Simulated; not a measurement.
**IrRh2: a closer look at a trial structure**

This session takes a relaxed cell of IrRh2 and sets out to get its elastic tensor and see how the gap depends on the level of theory.

Program: an electronic-structure code. Level of theory: DFT PBE, scalar-relativistic, plane waves, PAW, unless a step names another level. These are calculated values, not measurements.

1 further run of the same task is left out (set aside as unsound or not needed). Runs told in other sessions of the task aren't counted.

## 1. The starting structure

Symmetry: P-6m2, No. 187, hexagonal system. The conventional cell has a = 2.731 Å, b = 2.731 Å, c = 13.226 Å, α = 90.00°, β = 90.00°, γ = 120.00°. Ir (site symmetry 3m) is surrounded by 6 Rh at 2.70 to 2.72 Å and 6 Ir at 2.73 Å. Rh (site symmetry -6m2) has 12 Rh at 2.71 to 2.73 Å in its first shell of neighbours. Rh (site symmetry 3m) has 3 Ir at 2.70 Å and 9 Rh at 2.71 to 2.73 Å in its first shell of neighbours. Around Rh (site symmetry -6m2) lie 6 Ir at 2.72 Å and 6 Rh at 2.73 Å.

Structure file:

```cif
data_structure
_symmetry_space_group_name_H-M 'P-6m2'
_symmetry_Int_Tables_number 187
_cell_length_a 2.7314
_cell_length_b 2.7314
_cell_length_c 13.2257
_cell_angle_alpha 90.000
_cell_angle_beta 90.000
_cell_angle_gamma 120.000
_cell_volume 85.45
loop_
_atom_site_label
_atom_site_type_symbol
_atom_site_symmetry_multiplicity
_atom_site_Wyckoff_symbol
_atom_site_fract_x
_atom_site_fract_y
_atom_site_fract_z
_atom_site_occupancy
Ir1 Ir 2 i 0.66667 0.33333 0.33270 1
Rh1 Rh 1 e 0.66667 0.33333 0.00000 1
Rh2 Rh 2 h 0.33333 0.66667 0.83318 1
Rh3 Rh 1 d 0.33333 0.66667 0.50000 1
```

The cell was relaxed beforehand at this level, from a generated guess; it needn't be the stable form of this composition. At a tolerance of 0.05 Å it has space group P-6m2 (No. 187); it has 14.24 Å³/atom, an uncorrected energy of +0.03 eV/atom over the elements and, on its mesh, gap none (metal).

## 2. Elastic constants, atoms relaxed

input.yaml

```yaml
crystal:
  lattice:
    - [2.7358615291, 0.0, 0.0]
    - [-1.3679307646, 2.3693255855, 0.0]
    - [0.0, 0.0, 13.2316789244]
  atoms:
    - { symbol: Ir, position: [0.6666666667, 0.3333333333, 0.3327687201] }
    - { symbol: Ir, position: [0.6666666667, 0.3333333333, 0.6672312799] }
    - { symbol: Rh, position: [0.6666666667, 0.3333333333, 0.0] }
    - { symbol: Rh, position: [0.3333333333, 0.6666666667, 0.8333391892] }
    - { symbol: Rh, position: [0.3333333333, 0.6666666667, 0.1666608108] }
    - { symbol: Rh, position: [0.3333333333, 0.6666666667, 0.5] }
basis:
  ecutwfc: 420
kpoints:
  mp_grid: { grid: [18, 18, 4] }
hamiltonian:
  xc: pbe
scf:
  occupations: { method: fermi_dirac, width: 0.15 }
output:
  forces: true
  stress: true
  eigenvalues: true
elastic:
  mode: relaxed_ion
  amplitude: 0.005
  stencil: two_point
```

Command:

```sh
> dft run input.yaml --threads 4 --pin off --max-ram 8192MiB --backend cpu --events-out ev --progress --plain --runs-dir out
```

The program printed:

```text
Warning: RAYON_NUM_THREADS=4 ignored (pool sized by the plan → 4); use --threads N
band count auto-derived: 65 (N_el = 102.0; filled up to band 51; 62 by the electrons, moments and atoms)
Engine: dft, x86_64-unknown-linux-gnu
Pseudopotentials: kind: paw
Pseudopotential: Ir, paw, valence charge 17, recommended cutoff 420 eV (normal), Ir.paw
Pseudopotential: Rh, paw, valence charge 17, recommended cutoff 420 eV (normal), Rh.paw
Functional definition: PBE
  parameter kappa = 0.804
  parameter beta = 0.06672455060314922
  exchange = pbe_x(kappa = kappa, mu = beta*pi^2/3)
  correlation = pbe_c(beta = beta)
Crystal: 6 atoms, lattice volume = 85.770 Å³
Basis set: ecut = 420 eV, 1695 PW (Γ), exchange–correlation on 40×40×180 points (8 copies of the dense FFT grid, shifted against one another)
Bands: 65, of which v1, the nominal top of the filled ones, is band 51 counted from 1 (50 counted from 0)
Symmetry: 12 space group operations
Space group: P-6m2 (ITA 187), of the structure as read, at distance tolerance 4.4e-5 Å
k-points: 111 of 1296 (time reversal used)
Non-local potential: Ir, projectors of the file, l = 0: 3, l = 1: 2, l = 2: 2, l = 3: 1
Non-local potential: Rh, projectors of the file, l = 0: 3, l = 1: 2, l = 2: 2, l = 3: 1
PAW form: soft (Blöchl's): semilocal exchange-correlation on the pseudo side does not see the compensation charge
PAW one-centre angular grid: Ir, 590 points (default); XC on 64 Gauss nodes
PAW one-centre angular grid: Rh, 590 points (default); XC on 64 Gauss nodes
Initial density: superposition of atomic densities (neutral atoms: chi_scale 0, normalization atom), corrected by the library's trained network
Initial wavefunctions: pseudopotential atomic-orbital guess
Functional: x = pbe(κ = 0.804, μ = 0.2195149727645171), c = pbe(β = 0.06672455060314922)
SCF iter   1: F=—  HF=-49482.319791 eV  |F-HF|=—  |Δ(HF+E_count)|=         —  Δρ=8.48e-3  dr2=9.29e-2  ethr=1.77e-3  ⟨swp⟩=5.6  Hψ=23751  notcnv=0  defer=155
preconditioner: auto → Kerker (q_TF=auto, 2.808 Å⁻¹)  [metal: Δε(μ)=0.003 eV  Ē_g=8.522 eV  σ=0.150 eV  W_gap=0.01  n_scr=28 (ndim 8)  ℏωp=29.5 eV  f_vac=0.000  D(μ)=9.12/eV (n_scr^D=108)]
SCF iter   2: F=—  HF=-49482.325912 eV  |F-HF|=—  |Δ(HF+E_count)|=   6.12e-3  Δρ=4.68e-3  dr2=3.15e-2  ethr=9.11e-5  ⟨swp⟩=1.0  Hψ=8331  notcnv=0  defer=150
SCF iter   3: F=—  HF=-49482.327519 eV  |F-HF|=—  |Δ(HF+E_count)|=   1.61e-3  Δρ=5.28e-4  dr2=1.07e-3  ethr=3.08e-5  ⟨swp⟩=1.0  Hψ=6969  notcnv=0  defer=150
SCF iter   4: F=—  HF=-49482.327466 eV  |F-HF|=—  |Δ(HF+E_count)|=   5.30e-5  Δρ=1.97e-4  dr2=1.35e-4  ethr=1.05e-6  ⟨swp⟩=1.0  Hψ=6971  notcnv=0  defer=150
SCF iter   5: F=—  HF=-49482.327455 eV  |F-HF|=—  |Δ(HF+E_count)|=   1.11e-5  Δρ=5.41e-5  dr2=5.27e-6  ethr=1.33e-7  ⟨swp⟩=1.2  Hψ=7109  notcnv=0  defer=150
SCF iter   6: F=—  HF=-49482.327389 eV  |F-HF|=—  |Δ(HF+E_count)|=   6.64e-5  Δρ=1.32e-5  dr2=2.98e-7  ethr=5.17e-9  ⟨swp⟩=2.2  Hψ=9508  notcnv=0  defer=151
SCF iter   7: F=—  HF=-49482.327389 eV  |F-HF|=—  |Δ(HF+E_count)|=   1.09e-8  Δρ=3.36e-6  dr2=1.13e-8  ethr=2.93e-10  ⟨swp⟩=1.2  Hψ=7000  notcnv=0  defer=151
SCF iter   8: F=—  HF=-49482.327389 eV  |F-HF|=—  |Δ(HF+E_count)|=  7.35e-10  Δρ=1.18e-6  dr2=7.50e-9  ethr=1.11e-11  ⟨swp⟩=2.5  Hψ=10758  notcnv=0  defer=151
SCF iter   9: F=—  HF=-49482.327389 eV  |F-HF|=—  |Δ(HF+E_count)|=  1.02e-10  Δρ=4.97e-7  dr2=2.64e-10  ethr=7.35e-12  ⟨swp⟩=1.0  Hψ=6969  notcnv=0  defer=151
SCF iter  10: F=—  HF=-49482.327389 eV  |F-HF|=—  |Δ(HF+E_count)|=  2.18e-11  Δρ=1.15e-7  dr2=5.91e-11  ethr=2.59e-13 (applied; sched 1.00e-12)  ⟨swp⟩=1.0  Hψ=6970  notcnv=0  defer=210
SCF iter  11: F=—  HF=-49482.327389 eV  |F-HF|=—  |Δ(HF+E_count)|=  1.46e-11  Δρ=2.24e-8  dr2=8.64e-13  ethr=5.79e-14 (applied; sched 1.00e-12)  ⟨swp⟩=1.0  Hψ=6969  notcnv=0  defer=218
SCF iter  12: F=—  HF=-49482.327389 eV  |F-HF|=—  |Δ(HF+E_count)|=  7.28e-12  Δρ=1.24e-8  dr2=3.65e-13  ethr=1.00e-12  ⟨swp⟩=9.5  Hψ=26499  notcnv=0
SCF iter  13: F=-49482.327389 eV  HF=-49482.327389 eV  |F-HF|=1.46e-11  |Δ(HF+E_count)|=  7.28e-12  Δρ=5.13e-9  dr2=1.19e-14  ethr=1.00e-12  ⟨swp⟩=2.0  Hψ=20182  notcnv=0
SCF 1 converged in 13 iterations: F = -49482.327389 eV  dr2 = 1.19e-14
relax step   1: F+E_penalty+E_count = -49482.32738864 eV  Δ(F+E_penalty+E_count) = +0.000e0 eV  max|allowed force component| = 1.641e-4 eV/Å  Δτ_max = 0.0000 Å  (13 SCF iters, accepted)
[... from here on, the SCF cycles and remarks between the steps are left out ...]
relax step   2: F+E_penalty+E_count = -49482.32738864 eV  Δ(F+E_penalty+E_count) = -1.637e-9 eV  max|allowed force component| = 8.036e-5 eV/Å  Δτ_max = 0.0000 Å  (11 SCF iters, accepted)
relax step   3: F+E_penalty+E_count = -49482.32738864 eV  Δ(F+E_penalty+E_count) = -5.239e-10 eV  max|allowed force component| = 5.288e-7 eV/Å  Δτ_max = 0.0000 Å  (11 SCF iters, accepted)
relax step   1: F+E_penalty+E_count = -49482.32413609 eV  Δ(F+E_penalty+E_count) = +0.000e0 eV  max|allowed force component| = 1.083e-2 eV/Å  Δτ_max = 0.0000 Å  (13 SCF iters, accepted)
relax step   2: F+E_penalty+E_count = -49482.32417912 eV  Δ(F+E_penalty+E_count) = -4.303e-5 eV  max|allowed force component| = 1.367e-3 eV/Å  Δτ_max = 0.0015 Å  (9 SCF iters, accepted)
relax step   3: F+E_penalty+E_count = -49482.32417956 eV  Δ(F+E_penalty+E_count) = -4.426e-7 eV  max|allowed force component| = 1.353e-4 eV/Å  Δτ_max = 0.0003 Å  (8 SCF iters, accepted)
relax step   4: F+E_penalty+E_count = -49482.32417957 eV  Δ(F+E_penalty+E_count) = -6.759e-9 eV  max|allowed force component| = 2.036e-5 eV/Å  Δτ_max = 0.0000 Å  (11 SCF iters, accepted)
relax step   1: F+E_penalty+E_count = -49482.32424648 eV  Δ(F+E_penalty+E_count) = +0.000e0 eV  max|allowed force component| = 1.045e-2 eV/Å  Δτ_max = 0.0000 Å  (13 SCF iters, accepted)
relax step   2: F+E_penalty+E_count = -49482.32428752 eV  Δ(F+E_penalty+E_count) = -4.104e-5 eV  max|allowed force component| = 2.669e-4 eV/Å  Δτ_max = 0.0014 Å  (9 SCF iters, accepted)
relax step   3: F+E_penalty+E_count = -49482.32428753 eV  Δ(F+E_penalty+E_count) = -7.116e-9 eV  max|allowed force component| = 3.655e-6 eV/Å  Δτ_max = 0.0000 Å  (11 SCF iters, accepted)
relax step   1: F+E_penalty+E_count = -49482.32418550 eV  Δ(F+E_penalty+E_count) = +0.000e0 eV  max|allowed force component| = 1.583e-2 eV/Å  Δτ_max = 0.0000 Å  (13 SCF iters, accepted)
relax step   2: F+E_penalty+E_count = -49482.32420694 eV  Δ(F+E_penalty+E_count) = -2.144e-5 eV  max|allowed force component| = 1.512e-3 eV/Å  Δτ_max = 0.0016 Å  (9 SCF iters, accepted)
relax step   3: F+E_penalty+E_count = -49482.32420746 eV  Δ(F+E_penalty+E_count) = -5.246e-7 eV  max|allowed force component| = 1.685e-4 eV/Å  Δτ_max = 0.0002 Å  (9 SCF iters, accepted)
relax step   4: F+E_penalty+E_count = -49482.32420747 eV  Δ(F+E_penalty+E_count) = -1.877e-9 eV  max|allowed force component| = 7.203e-6 eV/Å  Δτ_max = 0.0000 Å  (11 SCF iters, accepted)
relax step   1: F+E_penalty+E_count = -49482.32426333 eV  Δ(F+E_penalty+E_count) = +0.000e0 eV  max|allowed force component| = 1.503e-2 eV/Å  Δτ_max = 0.0000 Å  (13 SCF iters, accepted)
relax step   2: F+E_penalty+E_count = -49482.32428476 eV  Δ(F+E_penalty+E_count) = -2.143e-5 eV  max|allowed force component| = 1.051e-3 eV/Å  Δτ_max = 0.0014 Å  (9 SCF iters, accepted)
relax step   3: F+E_penalty+E_count = -49482.32428486 eV  Δ(F+E_penalty+E_count) = -1.008e-7 eV  max|allowed force component| = 5.254e-6 eV/Å  Δτ_max = 0.0001 Å  (11 SCF iters, accepted)
iter 1 solved again at ethr=1.00e-12 eV; its pass at ethr=3.10e-3 eV (dr2=5.03e-10 eV) is discarded
SCF iter   1: F=—  HF=-49482.324373 eV  |F-HF|=—  |Δ(HF+E_count)|=         —  Δρ=1.24e-6  dr2=5.29e-10  ethr=1.00e-12  ⟨swp⟩=2.0  Hψ=26979  notcnv=0
SCF iter   2: F=—  HF=-49482.324285 eV  |F-HF|=—  |Δ(HF+E_count)|=   8.81e-5  Δρ=6.02e-7  dr2=1.23e-10  ethr=5.18e-13 (applied; sched 1.00e-12)  ⟨swp⟩=3.1  Hψ=15101  notcnv=0
SCF iter   3: F=—  HF=-49482.324285 eV  |F-HF|=—  |Δ(HF+E_count)|=    0.00e0  Δρ=4.04e-7  dr2=5.52e-11  ethr=1.21e-13 (applied; sched 1.00e-12)  ⟨swp⟩=1.0  Hψ=7215  notcnv=0
SCF iter   4: F=—  HF=-49482.324285 eV  |F-HF|=—  |Δ(HF+E_count)|=  7.28e-12  Δρ=2.20e-7  dr2=1.64e-11  ethr=5.41e-14 (applied; sched 1.00e-12)  ⟨swp⟩=1.0  Hψ=7215  notcnv=0
SCF iter   5: F=—  HF=-49482.324285 eV  |F-HF|=—  |Δ(HF+E_count)|=  1.46e-11  Δρ=1.85e-7  dr2=1.17e-11  ethr=1.60e-14 (applied; sched 1.00e-12)  ⟨swp⟩=1.0  Hψ=7215  notcnv=0
SCF iter   6: F=—  HF=-49482.324285 eV  |F-HF|=—  |Δ(HF+E_count)|=    0.00e0  Δρ=1.43e-7  dr2=6.96e-12  ethr=1.15e-14 (applied; sched 1.00e-12)  ⟨swp⟩=1.0  Hψ=7215  notcnv=0
SCF iter   7: F=—  HF=-49482.324285 eV  |F-HF|=—  |Δ(HF+E_count)|=    0.00e0  Δρ=5.99e-8  dr2=1.25e-12  ethr=6.82e-15 (applied; sched 1.00e-12)  ⟨swp⟩=1.0  Hψ=7215  notcnv=0
SCF iter   8: F=—  HF=-49482.324285 eV  |F-HF|=—  |Δ(HF+E_count)|=  1.46e-11  Δρ=2.96e-8  dr2=3.16e-13  ethr=1.22e-15 (applied; sched 1.00e-12)  ⟨swp⟩=1.0  Hψ=7215  notcnv=0
SCF iter   9: F=—  HF=-49482.324285 eV  |F-HF|=—  |Δ(HF+E_count)|=  1.46e-11  Δρ=2.08e-8  dr2=1.59e-13  ethr=3.10e-16 (applied; sched 1.00e-12)  ⟨swp⟩=1.0  Hψ=7215  notcnv=0
iter 10 did not close the SCF: its close was put off for the readings that it lacked (scf_convergence_deferred on its scf_iter line)
SCF iter  10: F=-49482.324285 eV  HF=-49482.324285 eV  |F-HF|=1.46e-11  |Δ(HF+E_count)|=    0.00e0  Δρ=5.06e-10  dr2=2.00e-16  ethr=1.56e-16 (applied; sched 1.00e-12)  ⟨swp⟩=1.0  Hψ=7215  notcnv=0
iter 11 did not close the SCF: its close was put off for the readings that it lacked (scf_convergence_deferred on its scf_iter line)
SCF iter  11: F=-49482.324285 eV  HF=-49482.324285 eV  |F-HF|=0.00e0  |Δ(HF+E_count)|=    0.00e0  Δρ=1.41e-10  dr2=1.97e-17  ethr=9.80e-17 (applied; sched 1.00e-12)  ⟨swp⟩=1.0  Hψ=7215  notcnv=0
iter 12 did not close the SCF: its close was put off for the readings that it lacked (scf_convergence_deferred on its scf_iter line)
SCF iter  12: F=-49482.324285 eV  HF=-49482.324285 eV  |F-HF|=7.28e-12  |Δ(HF+E_count)|=    0.00e0  Δρ=5.29e-11  dr2=4.70e-18  ethr=9.80e-17 (applied; sched 1.00e-12)  ⟨swp⟩=1.0  Hψ=7215  notcnv=0
iter 13 did not close the SCF: its close was put off for the readings that it lacked (scf_convergence_deferred on its scf_iter line)
SCF iter  13: F=-49482.324285 eV  HF=-49482.324285 eV  |F-HF|=1.46e-11  |Δ(HF+E_count)|=    0.00e0  Δρ=1.48e-11  dr2=2.58e-19  ethr=9.80e-17 (applied; sched 1.00e-12)  ⟨swp⟩=1.0  Hψ=7215  notcnv=0
SCF iter  14: F=-49482.324285 eV  HF=-49482.324285 eV  |F-HF|=1.46e-11  |Δ(HF+E_count)|=    0.00e0  Δρ=5.27e-12  dr2=2.82e-20  ethr=1.00e-12  ⟨swp⟩=1.0  Hψ=14874  notcnv=0
SCF 22 converged in 14 iterations: F = -49482.324285 eV  dr2 = 2.82e-20
Crystal: 6 atoms, lattice volume = 85.769 Å³
Symmetry: 2 space group operations
k-points: 353 of 1296 (time reversal used)
iter 1 solved again at ethr=5.18e-5 eV; its pass at ethr=3.10e-3 eV (dr2=5.28e-2 eV) is discarded
SCF iter   1: F=—  HF=-49482.346634 eV  |F-HF|=—  |Δ(HF+E_count)|=         —  Δρ=1.15e-2  dr2=5.29e-2  ethr=5.18e-5  ⟨swp⟩=1.9  Hψ=102200  notcnv=0
SCF iter   2: F=—  HF=-49482.329539 eV  |F-HF|=—  |Δ(HF+E_count)|=   1.71e-2  Δρ=4.04e-3  dr2=9.32e-3  ethr=5.18e-5  ⟨swp⟩=1.0  Hψ=22945  notcnv=0
SCF iter   3: F=—  HF=-49482.326921 eV  |F-HF|=—  |Δ(HF+E_count)|=   2.62e-3  Δρ=1.71e-3  dr2=6.17e-4  ethr=9.14e-6  ⟨swp⟩=2.1  Hψ=40476  notcnv=0
SCF iter   4: F=—  HF=-49482.326944 eV  |F-HF|=—  |Δ(HF+E_count)|=   2.32e-5  Δρ=2.44e-4  dr2=3.34e-5  ethr=6.05e-7  ⟨swp⟩=1.0  Hψ=22945  notcnv=0
SCF iter   5: F=—  HF=-49482.326866 eV  |F-HF|=—  |Δ(HF+E_count)|=   7.81e-5  Δρ=4.58e-5  dr2=6.00e-7  ethr=3.28e-8  ⟨swp⟩=2.2  Hψ=38796  notcnv=0
SCF iter   6: F=—  HF=-49482.326867 eV  |F-HF|=—  |Δ(HF+E_count)|=   9.54e-7  Δρ=8.61e-6  dr2=2.28e-8  ethr=5.88e-10  ⟨swp⟩=2.3  Hψ=42117  notcnv=0
SCF iter   7: F=—  HF=-49482.326867 eV  |F-HF|=—  |Δ(HF+E_count)|=  9.24e-10  Δρ=1.22e-6  dr2=6.15e-10  ethr=2.24e-11  ⟨swp⟩=2.0  Hψ=40139  notcnv=0
SCF iter   8: F=—  HF=-49482.326867 eV  |F-HF|=—  |Δ(HF+E_count)|=  3.64e-11  Δρ=3.14e-7  dr2=3.01e-11  ethr=6.03e-13 (applied; sched 1.00e-12)  ⟨swp⟩=2.0  Hψ=40933  notcnv=0
SCF iter   9: F=—  HF=-49482.326867 eV  |F-HF|=—  |Δ(HF+E_count)|=  1.46e-11  Δρ=6.05e-8  dr2=1.75e-12  ethr=2.95e-14 (applied; sched 1.00e-12)  ⟨swp⟩=2.0  Hψ=39261  notcnv=0
Step cancelled. What follows is not a result of the run: it is the report of the last solve that finished, which converged after 14 SCF iterations.
Free energy (F): -49482.324285 eV
Harris-Foulkes:  -49482.324285 eV  (|F-HF|=1.46e-11)
Internal energy: -49481.642697 eV  (E = F + TS)
E sigma→0 (E₀):  -49481.983491 eV
Entropy (-TS):   -0.681588 eV (-113.598 meV/atom)
Fermi energy:    22.610140 eV
--- Per-component energies (eV) ---
  E_band       = -590.853929
  E_kinetic    = 3534.228338
  E_local      = -8634.791746  (includes V_loc(G=0)·N_el)
  E_nonlocal   = 1564.202928
  E_hartree    = 3102.640644
  E_xc         = -1421.606663
  E_vxc        = -1711.869169  (∫ρ·V_xc dr)
  E_paw        = -32794.306853  (= ΣΔE_a)
  E_vpaw       = -1547.909170  (= ΣTr[D̂ρ^β])
  E_aug_tail   = 0.003603  (compensation charges beyond the density's cutoff)
  E_ewald      = -14832.012947
  E_smearing   = -0.681588  (= −TS)
  E_closure    = 0.000000  (closes the sum)
  Σ components = -49482.324285   (vs F -49482.324285, Δ=0.00e0)
--- Forces (eV/Å), atoms counted from 1 ---
  atom   1  Ir     0.00000000     0.00000000    -0.00000525
  atom   2  Ir     0.00000000    -0.00000000     0.00000525
  atom   3  Rh     0.00000000    -0.00000000     0.00000000
  atom   4  Rh    -0.00000000     0.00000000    -0.00000304
  atom   5  Rh    -0.00000000     0.00000000     0.00000304
  atom   6  Rh     0.00000000     0.00000000     0.00000000
  max |Σ_I F_I| component: 1.11e-16 eV/Å
--- Stress (GPa, compression-positive) ---
       -0.925681       0.000000       0.000000
        0.000000      -0.925681       0.000000
        0.000000       0.000000      -2.287726
  P = ⅓ Tr σ = -1.3797 GPa (-13.797 kbar)
End of that report.
Error: SIGTERM received: cancelled by the caller after 9 completed SCF iterations
```

Wall time 10 min (4 threads of AMD EPYC 7R43 (Zen 3), shared host).

It was stopped at the time limit.

(Continued in part 2 of 2.)
